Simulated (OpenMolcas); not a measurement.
# C10H18 (decalin): FNO-MP2/ANO-RCC-VDZ (DKH2, RICD fitting, virtual fraction 0.3)

What is the energy change on altering one bond length of C10H18 (decalin) at FNO-MP2/ANO-RCC-VDZ (DKH2, RICD fitting, virtual fraction 0.3)? 

Program for the calculation: OpenMolcas 26.06.

## (1) The molecule

The species is C10H18 (28 atoms), meant as a singlet with charge 0. SMILES: `C1CCC2CCCCC2C1`. Geometry: relaxed at GFN2-xTB. 

Some bond lengths: C1–C2 1.533 Å, C2–C3 1.536 Å, C3–C4 1.528 Å, C4–C5 1.532 Å, C5–C6 1.523 Å, C6–C7 1.523 Å, C7–C8 1.523 Å, C4–C9 1.539 Å, C8–C9 1.532 Å, C1–C10 1.525 Å, C9–C10 1.542 Å, C1–H11 1.092 Å, C1–H12 1.092 Å, C2–H13 1.092 Å, C2–H14 1.092 Å, C3–H15 1.089 Å. Some angles: C1–C2–C3 111.8°, C2–C1–C10 110.7°, C2–C3–C4 110.0°, C3–C4–C5 113.9°, C3–C4–C9 109.4°, C5–C4–C9 111.9°, C4–C5–C6 113.3°, C5–C6–C7 109.4°, C6–C7–C8 109.5°, C7–C8–C9 112.4°.

## (2) The energy at FNO-MP2/ANO-RCC-VDZ (DKH2, RICD fitting, virtual fraction 0.3)

Contents of job.inp:

```
&GATEWAY
Coord
28
bohr
C      4.76108938     0.05466978     1.04061549
C      3.66894107     2.72432367     1.31411555
C      0.78690086     2.74889011     0.96529100
C     -0.31513073     0.17402488     1.66734315
C     -3.18753334     0.18734745     2.02323528
C     -4.63975007     0.36825093    -0.45597202
C     -3.89395076    -1.82407704    -2.16568283
C     -1.06971727    -1.69869371    -2.70862004
C      0.52547614    -1.80168378    -0.29389021
C      3.33389262    -1.42878413    -0.97587347
H      6.75760393     0.17387370     0.53278938
H      4.64912311    -0.95104247     2.83800959
H      4.15643371     3.45770748     3.17938862
H      4.53577734     3.97131614    -0.08173065
H      0.31851334     3.18895063    -0.99051885
H     -0.04631719     4.22314105     2.14234471
H      0.49342639    -0.35035522     3.50067985
H     -3.70747258     1.75355246     3.26427511
H     -3.73610193    -1.56522235     2.97097072
H     -4.21550655     2.15551610    -1.39448560
H     -6.66765297     0.32234948    -0.07532448
H     -4.94979743    -1.74419832    -3.93766012
H     -4.35054638    -3.60977374    -1.23504941
H     -0.67484010     0.05665399    -3.72036051
H     -0.51319292    -3.25985315    -3.93989000
H      0.27058988    -3.67330633     0.55548499
H      3.47575436    -0.39149456    -2.75467267
H      4.23400697    -3.26208303    -1.26477480
Basis=ANO-RCC-VDZ
Group=NoSym
RICD
&SEWARD
&SCF
PrOrbitals=0
&MBPT2
FNOMP2=0.3
DoMP2
Frozen=10
```

On the command line:

```console
$ export MOLCAS_MEM=1860
$ pymolcas job.inp > job.log
```

Output:

```text
--- Start Module: gateway ---
[...]
--- Stop Module: gateway /rc=_RC_ALL_IS_WELL_ ---
[...]
      Basis functions          126
[...]
--- Start Module: scf ---
[...]
       Convergence after  10 Iterations
[...]
::    Total SCF energy                               -389.2274418382
[...]
      Total spin, S                                     0.0000000000
[...]
      Total electronic charge=   78.000000
      Total            charge=   -0.000000
[...]
      Dipole Moment (debye):
      Origin of the operator (angstrom)=   -0.0013   -0.0209    0.0173
                   X=  5.1773E-02               Y= -3.3512E-02               Z=  4.2174E-02           Total=  7.4714E-02
      Quadrupole Moment (debye*angstrom):
[...]
--- Stop Module: scf /rc=_RC_ALL_IS_WELL_ ---
[...]
--- Start Module: mbpt2 ---
[...]
WARNING!
Default frozen orbitals as non valence orbitals is overwritten by user input.
Default values:  10
[...]
       Reference weight ( Cref**2 )         =        0.84896
::    Total MBPT2 energy                             -389.6846333798
[...]
--- Stop Module: mbpt2 /rc=_RC_ALL_IS_WELL_ ---
[...]
```

Wall time 9.9 s (1 thread of Arm Neoverse V1, shared host); peak memory 0.085 GiB.

## (3) The distorted shape at the same level

Contents of job.input:

```
* C10H18 FNO-MP2

&GATEWAY
  Coord
  28
  bohr
  C      4.70622496    -0.12060988     1.13540226
  C      3.61407665     2.54904401     1.40890232
  C      0.73203644     2.57361045     1.06007777
  C     -0.36999515    -0.00125478     1.76212993
  C     -3.24239775     0.01206779     2.11802205
  C     -4.69461449     0.19297127    -0.36118524
  C     -3.94881517    -1.99935670    -2.07089606
  C     -1.12458169    -1.87397337    -2.61383327
  C      0.47061172    -1.97696344    -0.19910343
  C      3.27902821    -1.60406379    -0.88108670
  H      6.70273951    -0.00140596     0.62757616
  H      4.59425869    -1.12632212     2.93279636
  H      4.10156930     3.28242782     3.27417539
  H      4.48091292     3.79603649     0.01305612
  H      0.26364892     3.01367097    -0.89573207
  H     -0.10118161     4.04786139     2.23713149
  H      0.43856197    -0.52563488     3.59546662
  H     -3.76233700     1.57827280     3.35906189
  H     -3.73610193    -1.56522235     2.97097072
  H     -4.27037097     1.98023645    -1.29969883
  H     -6.72251738     0.14706983     0.01946229
  H     -5.00466185    -1.91947797    -3.84287335
  H     -4.40541080    -3.78505340    -1.14026263
  H     -0.72970451    -0.11862567    -3.62557374
  H     -0.56805734    -3.43513281    -3.84510322
  H      0.21572547    -3.84858599     0.65027177
  H      3.42088995    -0.56677422    -2.65988590
  H      4.17914255    -3.43736269    -1.16998803
  Basis = ANO-RCC-VDZ
  Group = NoSym
  RICD

&SEWARD

&SCF
  PrOrbitals = 0

&MBPT2
  FNOMP2 = 0.3
  DoMP2
  Frozen = 10
```

On the command line:

```console
$ export MOLCAS_MEM=1860
$ pymolcas job.input > job.log
```

Output:

```text
--- Start Module: gateway ---
[...]
--- Stop Module: gateway /rc=_RC_ALL_IS_WELL_ ---
[...]
      Basis functions          126
[...]
--- Start Module: scf ---
[...]
       Convergence after  10 Iterations
[...]
::    Total SCF energy                               -389.2186875191
[...]
      Total spin, S                                     0.0000000000
[...]
      Total electronic charge=   78.000000
      Total            charge=   -0.000000
[...]
      Dipole Moment (debye):
      Origin of the operator (angstrom)=   -0.0301   -0.1130    0.0671
                   X=  8.5021E-03               Y= -9.8988E-02               Z=  9.5414E-02           Total=  1.3775E-01
      Quadrupole Moment (debye*angstrom):
[...]
--- Stop Module: scf /rc=_RC_ALL_IS_WELL_ ---
[...]
--- Start Module: mbpt2 ---
[...]
WARNING!
Default frozen orbitals as non valence orbitals is overwritten by user input.
Default values:  10
[...]
       Reference weight ( Cref**2 )         =        0.84809
::    Total MBPT2 energy                             -389.6799736599
[...]
--- Stop Module: mbpt2 /rc=_RC_ALL_IS_WELL_ ---
[...]
```

Wall time 9.9 s (1 thread of Arm Neoverse V1, shared host); peak memory 0.085 GiB.

## (4) Results

Level: FNO-MP2/ANO-RCC-VDZ (DKH2, RICD fitting, virtual fraction 0.3), 10 core orbitals frozen.

| quantity | value |
| --- | --- |
| first shape: total energy | -389.68463 Eh |
| first shape: dipole moment (mean-field density) | 0.07 D |
| first shape: HOMO energy (Hartree–Fock orbitals) | -10.98 eV |
| first shape: LUMO energy (Hartree–Fock orbitals) | 2.54 eV |
| first shape: HOMO–LUMO gap (Hartree–Fock orbitals) | 13.52 eV |
| first shape: correlation energy (10 core orbitals frozen) | -457.2 mEh |
| distorted shape: total energy | -389.67997 Eh |
| distorted shape: dipole moment (mean-field density) | 0.14 D |
| distorted shape: HOMO energy (Hartree–Fock orbitals) | -10.96 eV |
| distorted shape: LUMO energy (Hartree–Fock orbitals) | 2.54 eV |
| distorted shape: HOMO–LUMO gap (Hartree–Fock orbitals) | 13.50 eV |
| distorted shape: correlation energy (10 core orbitals frozen) | -461.3 mEh |
| energy change with the C5–H19 bond shortened from 1.094 to 0.984 Å | 0.127 eV |

What this shows: With the C5–H19 bond shortened from 1.094 to 0.984 Å the energy rises by 0.13 eV (2.9 kcal/mol). The first shape isn't relaxed at this level, so the change isn't measured from a minimum. Mulliken charges (first shape) of the mean-field density run from -0.20 on C3 to +0.13 on H15. Mulliken charges (distorted shape) of the mean-field density run from -0.20 on C3 to +0.13 on H15.
